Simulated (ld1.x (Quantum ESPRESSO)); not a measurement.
**I: generating and testing a PAW potential**

Task: generate the file, and judge it by its errors in other configurations, its logarithmic derivatives, its ghosts and its cutoff.

Method: ld1.x (Quantum ESPRESSO) 7.5, PBE, scalar-relativistic.

**1. The design**

The settings as typed:

* element: iodine (I, Z = 53)
* type: PAW
* frozen core: [Ar] 3d10
* valence charge: 25
* reference configuration: 4s2 4p6 4d10 5s2 5p2 (charge +3)
* partial waves: 4s (bound): rcut 0.95, rcutus 1.10 bohr; 5s (bound): rcut 0.95, rcutus 1.10 bohr; 4p (bound): rcut 1.40, rcutus 1.60 bohr; 5p (bound): rcut 1.40, rcutus 1.60 bohr; 4d (bound): rcut 0.75, rcutus 1.00 bohr; 4d channel at -4.15 Ry: rcut 0.75, rcutus 1.00 bohr; 4f channel at 0.3 Ry: rcut 1.00, rcutus 1.20 bohr; 4f channel at 1.5 Ry: rcut 1.00, rcutus 1.20 bohr
* local potential: all-electron potential smoothed inside 0.95 bohr (lloc = -1)
* core correction: Bessel-smoothed model core inside 0.70 bohr
* augmentation charge: PSQ, inside the norm-conserving radii

**2. The generation run**

The input, I.in:

```
 &input
   title='I', zed=53., rel=1, dft='PBE', iswitch=3,
   config='[Kr] 4d10 4f-2 5s2 5p2',
   nld=4, rlderiv=1.75, eminld=-18.0, emaxld=5.0, deld=0.04
 /
 &inputp
   pseudotype=3, lpaw=.true., tm=.true., lloc=-1, rcloc=0.95,
   nlcc=.true., new_core_ps=.true., rcore=0.70,
   which_augfun='PSQ', rmatch_augfun_nc=.true.,
   file_pseudopw='I.UPF', file_wfcaegen='ae.wfc', file_wfcncgen='nc.wfc', file_beta='beta', file_chi='chi', file_wfcusgen='us.wfc'
 /
8
4S  1  0   2.00   0.00  0.95  1.10  0.0
5S  2  0   2.00   0.00  0.95  1.10  0.0
4P  2  1   6.00   0.00  1.40  1.60  0.0
5P  3  1   2.00   0.00  1.40  1.60  0.0
4D  3  2  10.00   0.00  0.75  1.00  0.0
4D  3  2   0.00  -4.15  0.75  1.00  0.0
4F  4  3  -2.00   0.30  1.00  1.20  0.0
4F  4  3  -2.00   1.50  1.00  1.20  0.0
 &test
   configts(1)='4s2 4p6 4d10 5s2 5p2'
 /
```

On the command line:

```
$ ld1.x < I.in > I.out
```

What the program wrote to I.out (without the banner and most projector matrices):

```text
     Program LD1 v.7.5
     --------------------------- All-electron run ----------------------------

     I
     scalar relativistic calculation

     atomic number is 53.00
     dft =PBE   lsd =0 sic =0 latt =0  beta=0.20 tr2=1.0E-14
     Exchange-correlation= PBE
                           (   1   4   3   4   0   0   0)
     mesh =1247 r(mesh) =  99.95380 a.u. xmin = -7.00 dx = 0.01250
     1 Ry =  13.60569312 eV, c = 137.03599908

     n l     nl                  e(Ry)          e(Ha)          e(eV)
     1 0     1S 1( 2.00)     -2426.7828     -1213.3914    -33018.0625
     2 0     2S 1( 2.00)      -376.9746      -188.4873     -5129.0014
     2 1     2P 1( 6.00)      -338.5873      -169.2936     -4606.7147
     3 0     3S 1( 2.00)       -77.9947       -38.9973     -1061.1715
     3 1     3P 1( 6.00)       -65.5561       -32.7781      -891.9362
     4 0     4S 1( 2.00)       -15.6468        -7.8234      -212.8851
     4 1     4P 1( 6.00)       -11.7468        -5.8734      -159.8227
     3 2     3D 1(10.00)       -46.9331       -23.4665      -638.5573
     4 2     4D 1(10.00)        -6.0545        -3.0273       -82.3758
     5 0     5S 1( 2.00)        -3.4150        -1.7075       -46.4632
     5 1     5P 1( 2.00)        -2.5205        -1.2603       -34.2937

     final scf error:  1.7E-16 reached in  21 iterations

     Etot =  -14228.368071 Ry,   -7114.184035 Ha, -193586.809613 eV

     Ekin =   14935.611077 Ry,    7467.805539 Ha,  203209.340921 eV
     Encl =  -34310.360125 Ry,  -17155.180062 Ha, -466816.230794 eV
     Eh   =    5506.424142 Ry,    2753.212071 Ha,   74918.717085 eV
     Exc  =    -360.043166 Ry,    -180.021583 Ha,   -4898.636826 eV

     normalization and overlap integrals

     s(1S/1S) =  1.000000  <r> =   0.0272  <r2> =    0.0010  r(max) =   0.0175
     s(2S/2S) =  1.000000  <r> =   0.1172  <r2> =    0.0162  r(max) =   0.0995
     s(2P/2P) =  1.000000  <r> =   0.1025  <r2> =    0.0128  r(max) =   0.0794
     s(3S/3S) =  1.000000  <r> =   0.3141  <r2> =    0.1127  r(max) =   0.2843
     s(3P/3P) =  1.000000  <r> =   0.3121  <r2> =    0.1130  r(max) =   0.2807
     s(4S/4S) =  1.000000  <r> =   0.7396  <r2> =    0.6178  r(max) =   0.6820
     s(4P/4P) =  1.000000  <r> =   0.7911  <r2> =    0.7129  r(max) =   0.7169
     s(3D/3D) =  1.000000  <r> =   0.2886  <r2> =    0.0986  r(max) =   0.2327
     s(4D/4D) =  1.000000  <r> =   0.9156  <r2> =    0.9792  r(max) =   0.7728
     s(5S/5S) =  1.000000  <r> =   1.8293  <r2> =    3.7481  r(max) =   1.6565
     s(5P/5P) =  1.000000  <r> =   2.1135  <r2> =    5.0204  r(max) =   1.8771

     ------------------------ End of All-electron run ------------------------

     --------------------- Generating PAW atomic setup --------------------

      Generating local potential from pseudized AE potential:
      Matching radius rcloc =   0.9500

      Local pseudo, rcloc= 0.956 Estimated cut-off energy=    26.44 Ry

      Computing core charge for nlcc:

       r > 0.71 : true rho core
      Core charge pseudized with two Bessel functions
      Integrated core pseudo-charge :   5.11
      Wfc-us  4S rcutus= 1.110  Estimated cut-off energy=    44.16 Ry
      Wfc-us  5S rcutus= 1.110  Estimated cut-off energy=    87.84 Ry
      Wfc-us  4P rcutus= 1.616  Estimated cut-off energy=    34.61 Ry
      Wfc-us  5P rcutus= 1.616  Estimated cut-off energy=    27.20 Ry
      Wfc-us  4D rcutus= 1.005  Estimated cut-off energy=   114.17 Ry
      Wfc-us  4D rcutus= 1.005  Estimated cut-off energy=   120.30 Ry
      Wfc-us  4F rcutus= 1.197  Estimated cut-off energy=   108.91 Ry
      Wfc-us  4F rcutus= 1.197  Estimated cut-off energy=   113.91 Ry

     Required augmentation: PSQ   radius:    1.600000

     Q pseudized with Bessel functions
     Expected ecutrho=     812.8392 due to l1=  2   l2=  3

     Estimated PAW energy = -898.538317 Ryd

     The PAW screened D coefficients
    43.32501    20.12279     0.00000     0.00000     0.00000     0.00000
     0.00000     0.00000
    20.12279     9.49548     0.00000     0.00000     0.00000     0.00000
     0.00000     0.00000
     0.00000     0.00000    -5.64203    -2.48781     0.00000     0.00000
     0.00000     0.00000
     0.00000     0.00000    -2.48781     0.64533     0.00000     0.00000
     0.00000     0.00000
     0.00000     0.00000     0.00000     0.00000     1.10008     0.70242
     0.00000     0.00000
     0.00000     0.00000     0.00000     0.00000     0.70242     0.45549
     0.00000     0.00000
     0.00000     0.00000     0.00000     0.00000     0.00000     0.00000
    -0.39984    -0.38882
     0.00000     0.00000     0.00000     0.00000     0.00000     0.00000
    -0.38882    -0.36481

     The PAW descreened D coefficients (US)
     2.19410    -0.52334     0.00000     0.00000     0.00000     0.00000
     0.00000     0.00000
    -0.52334    -0.52646     0.00000     0.00000     0.00000     0.00000
     0.00000     0.00000
     0.00000     0.00000    15.44118     7.44286     0.00000     0.00000
     0.00000     0.00000
     0.00000     0.00000     7.44286     4.10751     0.00000     0.00000
     0.00000     0.00000
     0.00000     0.00000     0.00000     0.00000     1.51762     1.05478
     0.00000     0.00000
     0.00000     0.00000     0.00000     0.00000     1.05478     0.73911
     0.00000     0.00000
     0.00000     0.00000     0.00000     0.00000     0.00000     0.00000
    -6.69603     1.56672
     0.00000     0.00000     0.00000     0.00000     0.00000     0.00000
     1.56672     2.52289

     ------------------- End of pseudopotential generation -------------------

     [... the all-electron block is printed once more ...]


     Computing logarithmic derivative in   1.75238
     Computing logarithmic derivative in   1.75238
     Computing the partial wave expansion
     R is outside the sphere for l=    0 j= 0.00
     R is outside the sphere for l=    0 j= 0.00
     R is outside the sphere for l=    1 j= 0.00
     R is outside the sphere for l=    1 j= 0.00
     R is outside the sphere for l=    2 j= 0.00
     R is outside the sphere for l=    2 j= 0.00
     R is outside the sphere for l=    3 j= 0.00
     R is outside the sphere for l=    3 j= 0.00

     ---------------------- Testing the pseudopotential ----------------------

     I
     scalar relativistic calculation

     atomic number is 53.00   valence charge is 25.00
     dft = SLA  PW   PBX  PBC   lsd =0 sic =0 latt =0  beta=0.20 tr2=1.0E-14
     mesh =1247 r(mesh) =  99.95380 xmin = -7.00 dx = 0.01250

     n l     nl             e AE (Ry)        e PS (Ry)    De AE-PS (Ry)
     1 0     4S   1( 2.00)      -15.64677      -15.64632       -0.00044
     2 1     4P   1( 6.00)      -11.74675      -11.74632       -0.00043
     3 2     4D   1(10.00)       -6.05451       -6.05422       -0.00029
     2 0     5S   1( 2.00)       -3.41498       -3.41485       -0.00013
     3 1     5P   1( 2.00)       -2.52054       -2.52047       -0.00008

     eps = 3.8E-15  iter =  7

     Etot =  -14228.368071 Ry,   -7114.184035 Ha, -193586.809613 eV
     Etotps =  -898.538744 Ry,    -449.269372 Ha,  -12225.242416 eV

     Ekin =     757.270970 Ry,     378.635485 Ha,   10303.196424 eV
     Encl =   -1726.969763 Ry,    -863.484882 Ha,  -23496.620629 eV
     Ehrt =     431.204703 Ry,     215.602351 Ha,    5866.838857 eV
     Ecxc =    -360.044654 Ry,    -180.022327 Ha,   -4898.657068 eV
     (Ecc =     -16.078081 Ry,      -8.039041 Ha,    -218.753439 eV)

     ---------------------- End of pseudopotential test ----------------------
```

Wall time 1.4 s (1 thread, shared host). This counts the later configuration tests of the new file too.

Partial waves on a coarse radial grid (AE all-electron, PS pseudo):

```csv
r (bohr),4d AE,4d PS,5s AE,5s PS
0.080,-0.2725,0.0067,-0.2039,-0.2535
0.160,-0.6057,0.0506,0.1306,-0.4792
0.240,-0.5289,0.1559,0.3016,-0.6535
0.320,-0.1762,0.3255,0.1315,-0.7607
0.400,0.2461,0.5398,-0.1454,-0.7947
0.480,0.6161,0.7639,-0.3602,-0.7584
0.560,0.8874,0.9591,-0.4542,-0.6627
0.640,1.0554,1.0959,-0.4333,-0.5227
0.720,1.1349,1.1616,-0.3280,-0.3549
0.800,1.1475,1.1630,-0.1731,-0.1744
0.880,1.1136,1.1190,0.0028,0.0073
0.960,1.0503,1.0507,0.1791,0.1817
1.040,0.9703,0.9703,0.3425,0.3430
1.120,0.8826,0.8826,0.4857,0.4857
1.200,0.7934,0.7934,0.6054,0.6054
1.280,0.7067,0.7067,0.7007,0.7007
1.360,0.6249,0.6249,0.7729,0.7729
1.440,0.5493,0.5493,0.8238,0.8238
1.520,0.4805,0.4805,0.8558,0.8558
1.600,0.4187,0.4187,0.8715,0.8715
1.680,0.3635,0.3635,0.8734,0.8734
1.760,0.3147,0.3147,0.8638,0.8638
1.840,0.2718,0.2718,0.8449,0.8449
1.920,0.2341,0.2341,0.8186,0.8186
2.000,0.2012,0.2012,0.7868,0.7868
2.080,0.1726,0.1726,0.7507,0.7507
```

**3. Testing the new file in other configurations**

The input, I.test.in:

```
 &input
   title='I', zed=53., rel=1, dft='PBE', iswitch=2,
   config='[Kr] 4d10 4f-2 5s2 5p2'
 /
 &test
   file_pseudo='I.UPF', nconf=8,
   configts(1)='4s2 4p6 4d10 5s2 5p2',
   configts(2)='4s2 4p6 4d10 5s2 5p5',
   configts(3)='4s2 4p6 4d10 5s2 5p4',
   configts(4)='4s2 4p6 4d10 5s2 5p3',
   configts(5)='4s2 4p5 4d10 5s2 5p5',
   configts(6)='4s1 4p6 4d10 5s2 5p5',
   configts(7)='4s2 4p6 4d10 5s2 5p4.5',
   configts(8)='4s2 4p6 4d9 5s2 5p5'
 /
```

On the command line:

```
$ ld1.x < I.test.in > I.test.out
```

I.test.out, the pseudopotential blocks:

```text
     ---------------------- Testing the pseudopotential ----------------------

     I
     scalar relativistic calculation

     atomic number is 53.00   valence charge is 25.00
     dft =SLA  PW   PBX  PBC   lsd =0 sic =0 latt =0  beta=0.20 tr2=1.0E-14
     mesh =1247 r(mesh) =  99.95380 xmin = -7.00 dx = 0.01250

     n l     nl             e AE (Ry)        e PS (Ry)    De AE-PS (Ry)
     1 0     4S   1( 2.00)      -15.64677      -15.64632       -0.00044
     2 1     4P   1( 6.00)      -11.74675      -11.74632       -0.00043
     3 2     4D   1(10.00)       -6.05451       -6.05422       -0.00029
     2 0     5S   1( 2.00)       -3.41498       -3.41485       -0.00013
     3 1     5P   1( 2.00)       -2.52054       -2.52047       -0.00008

     eps = 3.8E-15  iter =  7

     Etot =  -14228.368071 Ry,   -7114.184035 Ha, -193586.809613 eV
     Etotps =  -898.538744 Ry,    -449.269372 Ha,  -12225.242416 eV

     Ekin =     757.270970 Ry,     378.635485 Ha,   10303.196424 eV
     Encl =   -1726.969763 Ry,    -863.484882 Ha,  -23496.620629 eV
     Ehrt =     431.204703 Ry,     215.602351 Ha,    5866.838857 eV
     Ecxc =    -360.044654 Ry,    -180.022327 Ha,   -4898.657068 eV
     (Ecc =     -16.078081 Ry,      -8.039041 Ha,    -218.753439 eV)

     ---------------------- End of pseudopotential test ----------------------
```

7 tests gave no usable energy difference (4s2 4p6 4d10 5s2 5p5; 4s2 4p6 4d10 5s2 5p4; 4s2 4p6 4d10 5s2 5p3; 4s2 4p5 4d10 5s2 5p5; others); the test run stopped with "negative rho".

**4. Logarithmic derivatives**

Taken from the files of the generation run. The phase is arctan(r·u′/u) with u = r·R, unwrapped, with energies in Ry. A pole is an energy at which the radial function vanishes at the test radius. The pseudo phase is shifted by a multiple of π to meet the all-electron one at the reference energy. Levels narrower than the energy grid can be missing from the poles. The last column is the largest difference on the grid between −1 and +1 Ry.

| channel | radius (bohr) | reference (Ry) | poles AE | poles PS | window around the reference with phases within 0.05 rad (Ry) | largest difference near zero (rad) |
| --- | --- | --- | --- | --- | --- | --- |
| s | 1.75 | -3.41 | -15.58, 2.26 | -15.58, 2.15 | the whole range | 0.002 |
| p | 1.75 | -2.52 | -11.61, 4.66 | -11.61, 3.67 | below 4.5 | 0.017 |
| d | 1.75 | -6.05 | -5.63 | -5.62 | the whole range | 0.006 |
| f | 1.75 | 0.30 | 1.01 | 1.01 | the whole range | 0.001 |

Phases (rad) along the scan:

```csv
E (Ry),p AE,p PS,f AE,f PS
-18.00,1.411,1.411,1.432,1.432
-17.04,1.404,1.404,1.428,1.428
-16.08,1.396,1.395,1.424,1.424
-15.12,1.385,1.384,1.419,1.419
-14.16,1.371,1.370,1.413,1.413
-13.20,1.345,1.343,1.407,1.407
-12.24,1.229,1.227,1.401,1.401
-11.28,-1.687,-1.688,1.393,1.393
-10.32,-1.758,-1.759,1.384,1.384
-9.36,-1.789,-1.790,1.373,1.373
-8.40,-1.817,-1.819,1.361,1.361
-7.44,-1.850,-1.852,1.345,1.345
-6.48,-1.893,-1.895,1.326,1.326
-5.52,-1.955,-1.957,1.300,1.300
-4.56,-2.053,-2.055,1.264,1.264
-3.60,-2.234,-2.236,1.208,1.207
-2.64,-2.643,-2.642,1.103,1.103
-1.68,-3.465,-3.469,0.828,0.827
-0.72,-4.105,-4.117,-0.397,-0.398
0.24,-4.381,-4.397,-1.362,-1.362
1.20,-4.517,-4.535,-1.603,-1.603
2.16,-4.597,-4.620,-1.734,-1.735
3.12,-4.651,-4.682,-1.864,-1.864
4.08,-4.691,-4.734,-2.067,-2.070
```

**5. Plane-wave convergence, by spherical Bessel functions**

This step uses the generator's waves and projectors in a separate script. Basis: spherical Bessel functions vanishing at 20 bohr, q² up to the cutoff; potential fixed at the reference.

All-electron valence levels (Ry): 4s -15.6468, 5s -3.4150, 4p -11.7468, 5p -2.5205, 4d -6.0545. The lowest levels of each channel (Ry) by cutoff; the last column sums, over occupied levels, occupation times the distance from the level at 400 Ry. A positive value at high cutoff is not a bound level.

| cutoff (Ry) | s #1 | s #2 | p #1 | p #2 | d #1 | f #1 | Σ f·Δε (mRy) |
| --- | --- | --- | --- | --- | --- | --- | --- |
| 8 | -12.5848 | -2.6174 | -3.9241 | -1.6035 | -2.1406 | -0.7654 | 95630.0 |
| 18 | -15.0796 | -3.2302 | -11.2318 | -2.5082 | -3.2695 | -0.8122 | 32470.4 |
| 35 | -15.6149 | -3.3951 | -11.7454 | -2.5202 | -4.6974 | -0.8166 | 13684.4 |
| 55 | -15.6461 | -3.4123 | -11.7466 | -2.5205 | -5.7172 | -0.8327 | 3382.7 |
| 80 | -15.6465 | -3.4147 | -11.7467 | -2.5206 | -6.0131 | -0.9708 | 417.3 |
| 120 | -15.6468 | -3.4150 | -11.7468 | -2.5206 | -6.0533 | -0.9736 | 13.3 |
| 160 | -15.6469 | -3.4151 | -11.7468 | -2.5206 | -6.0540 | -0.9739 | 6.2 |
| 200 | -15.6469 | -3.4151 | -11.7468 | -2.5206 | -6.0545 | -0.9739 | 1.6 |
| 260 | -15.6469 | -3.4151 | -11.7468 | -2.5206 | -6.0545 | -0.9739 | 0.8 |
| 350 | -15.6469 | -3.4151 | -11.7468 | -2.5206 | -6.0546 | -0.9739 | 0.2 |
| 400 | -15.6469 | -3.4151 | -11.7468 | -2.5206 | -6.0546 | -0.9739 | 0.0 |

The sum stays within 10 mRy from 160 Ry and within 1 mRy from 260 Ry. The sum leaves out empty levels, which can need more. Ghost test: no level below the all-electron spectrum of its channel (s, p, d, f tested).

**6. Summary of results**

| quantity | value |
| --- | --- |
| cutoffs for 10 and 1 mRy, occupied levels | 160 Ry and 260 Ry |
| bound ghosts | none found |
| configuration tests | no usable energy difference |
| largest phase difference near zero energy, channels read | 0.017 rad |
| lowest eigenvalue of the overlap (Bessel basis) | 0.182 (s) |
| density cutoff estimated by the generator | 813 Ry |

In words: The test run broke off, so later configurations gave nothing; no test gave an energy difference. It counts as very hard, with 160 Ry needed at the looser tolerance. The slowest occupied level is 4d: taken alone it needs 160 Ry to come within 1 mRy, against 70 Ry for 5s. The Bessel-basis test finds no level below the valence levels. Near zero energy the phases of the channels with partial waves agree within 0.017 rad.
